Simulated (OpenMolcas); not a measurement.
# BHLYP/Sadlej_pVTZ (RICD fitting, C-PCM methylenechloride) run of CHBrF− (SMILES F[CH-]Br)

Aim: the energy difference between two shapes of CHBrF− at BHLYP/Sadlej_pVTZ (RICD fitting, C-PCM methylenechloride), from 2 runs. 

Program for the calculation: OpenMolcas 26.06.

4 further runs of the same task are left out: 4 set aside as unsound or not needed.

## 1. The system as given

CHBrF−: 4 atoms, total charge -1, spin state singlet. As SMILES, `F[CH-]Br`. Geometry: relaxed at GFN2-xTB.

Bond lengths: F1–C2 1.430 Å, C2–Br3 2.064 Å, C2–H4 1.125 Å. Angles: F1–C2–Br3 104.4°, F1–C2–H4 101.8°, Br3–C2–H4 99.7°.

## 2. Energy and forces at BHLYP/Sadlej_pVTZ (RICD fitting, C-PCM methylenechloride)

File job.inp:

```
* CHBrF Kohn-Sham DFT
&GATEWAY
Coord
4
angstrom
F       -0.295210      -1.007570       0.862400
C        0.332130      -0.350030      -0.242080
Br      -1.077140       1.006110      -0.900600
H        1.040210       0.351480       0.280280
Basis
Sadlej_pVTZ
Group
NoSym
RICD
RF-Input
PCM-Model
Solvent=methylenechloride
Conductor
End of RF-Input
&SEWARD
&SCF
Charge
-1
KSDFT
HYB_GGA_XC_BHANDHLYP
PrOrbitals
0
&ALASKA
```

Started as:

```sh
export MOLCAS_MEM=1860
pymolcas job.inp > job.log
```

Standard output:

```text
--- Start Module: gateway ---
[...]
--- Stop Module: gateway /rc=_RC_ALL_IS_WELL_ ---
[...]
      Basis functions          121
[...]
--- Start Module: scf ---
[...]
       Convergence after  15 Iterations
[...]
::    Total KS-DFT energy                           -2712.6971309108
[...]
      Total spin, S                                     0.0000000000
[...]
      Total electronic charge=   52.000000
      Total            charge=   -1.000000
[...]
      Dipole Moment (debye):
      Origin of the operator (angstrom)=   -0.7715    0.5086   -0.5167
                   X= -1.4830E+00               Y=  3.3581E+00               Z=  5.0450E-02           Total=  3.6714E+00
      Center of Charge (angstrom)
[...]
--- Stop Module: scf /rc=_RC_ALL_IS_WELL_ ---
[...]
--- Start Module: alaska ---
[...]
 *              Molecular gradients               *
 **************************************************
  Irreducible representation: a
 ------------------------------------------------------------------------------------------
                              X                       Y                       Z
 ------------------------------------------------------------------------------------------
  F1                6.82317887093831E-04   -4.54637872870656E-03    1.94593775456120E-03
  C2               -1.37715181308629E-02    8.84363618563455E-03   -3.47095269846953E-03
  BR3               2.41680899964614E-03   -4.69591511876644E-03   -1.89926931666839E-03
  H4                1.06723912442157E-02    3.98657661828672E-04    3.42428426068597E-03
 ------------------------------------------------------------------------------------------
--- Stop Module: alaska /rc=_RC_ALL_IS_WELL_ ---
[...]
```

Run time: 20 s. Hardware: 1 thread of Arm Neoverse V2, shared host.

## 3. The distorted shape at the same level

File job.inp:

```
&GATEWAY
Coord
4
angstrom
F       -0.139520      -1.189905       0.870121
C        0.340793      -0.424342      -0.167002
Br      -1.059659       0.974418      -0.944786
H        0.971589       0.472867       0.205863
Basis
Sadlej_pVTZ
Group
NoSym
RICD
RF-Input
PCM-Model
Solvent=methylenechloride
Conductor
End of RF-Input
&SEWARD
&SCF
Charge
-1
KSDFT
HYB_GGA_XC_BHANDHLYP
PrOrbitals
0
&ALASKA
```

Started as:

```sh
export MOLCAS_MEM=1860
pymolcas job.inp > job.log
```

Standard output:

```text
--- Start Module: gateway ---
[...]
--- Stop Module: gateway /rc=_RC_ALL_IS_WELL_ ---
[...]
      Basis functions          121
[...]
--- Start Module: scf ---
[...]
       Convergence after  17 Iterations
[...]
::    Total KS-DFT energy                           -2712.6883796852
[...]
      Total spin, S                                     0.0000000000
[...]
      Total electronic charge=   52.000000
      Total            charge=   -1.000000
[...]
      Dipole Moment (debye):
      Origin of the operator (angstrom)=   -0.7321    0.4479   -0.5393
                   X= -1.3081E+00               Y=  2.9097E+00               Z=  4.7205E-01           Total=  3.2250E+00
      Center of Charge (angstrom)
[...]
--- Stop Module: scf /rc=_RC_ALL_IS_WELL_ ---
[...]
--- Start Module: alaska ---
[...]
 *              Molecular gradients               *
 **************************************************
  Irreducible representation: a
 ------------------------------------------------------------------------------------------
                              X                       Y                       Z
 ------------------------------------------------------------------------------------------
  F1                9.46044235359333E-03   -1.69558730033348E-02   -1.22027023924716E-02
  C2               -3.52984064766613E-02   -7.56546504235089E-03    2.99788271994212E-02
  BR3               1.44405669042076E-02    2.96746476781351E-04   -3.61928277587609E-03
  H4                1.13973972188521E-02    2.42245915688146E-02   -1.41568420310352E-02
 ------------------------------------------------------------------------------------------
--- Stop Module: alaska /rc=_RC_ALL_IS_WELL_ ---
[...]
```

Wall time 22 s (1 thread of Arm Neoverse V2, shared host).

## 4. Outcome

Level: BHLYP/Sadlej_pVTZ (RICD fitting, C-PCM methylenechloride).

| quantity | value |
| --- | --- |
| first shape: total energy | -2712.69713 Eh |
| first shape: HOMO energy | -5.66 eV |
| first shape: LUMO energy | 0.94 eV |
| first shape: HOMO–LUMO gap (to an unbound level, set by the basis) | 6.61 eV |
| first shape: largest force on an atom | 0.860 eV/Å |
| distorted shape: total energy | -2712.68838 Eh |
| distorted shape: HOMO energy | -5.47 eV |
| distorted shape: LUMO energy | 0.93 eV |
| distorted shape: HOMO–LUMO gap (to an unbound level, set by the basis) | 6.40 eV |
| distorted shape: largest force on an atom | 2.413 eV/Å |
| energy change with the atoms displaced | 0.238 eV |

In words: With the atoms displaced the energy rises by 0.24 eV (5.5 kcal/mol). The first shape isn't relaxed at this level, so the change isn't measured from a minimum. The largest force (first shape) is 0.86 eV/Å: the shape isn't a stationary point for this species at this level. Mulliken charges (first shape) run from -0.42 on F1 to -0.05 on C2; they depend strongly on the basis.
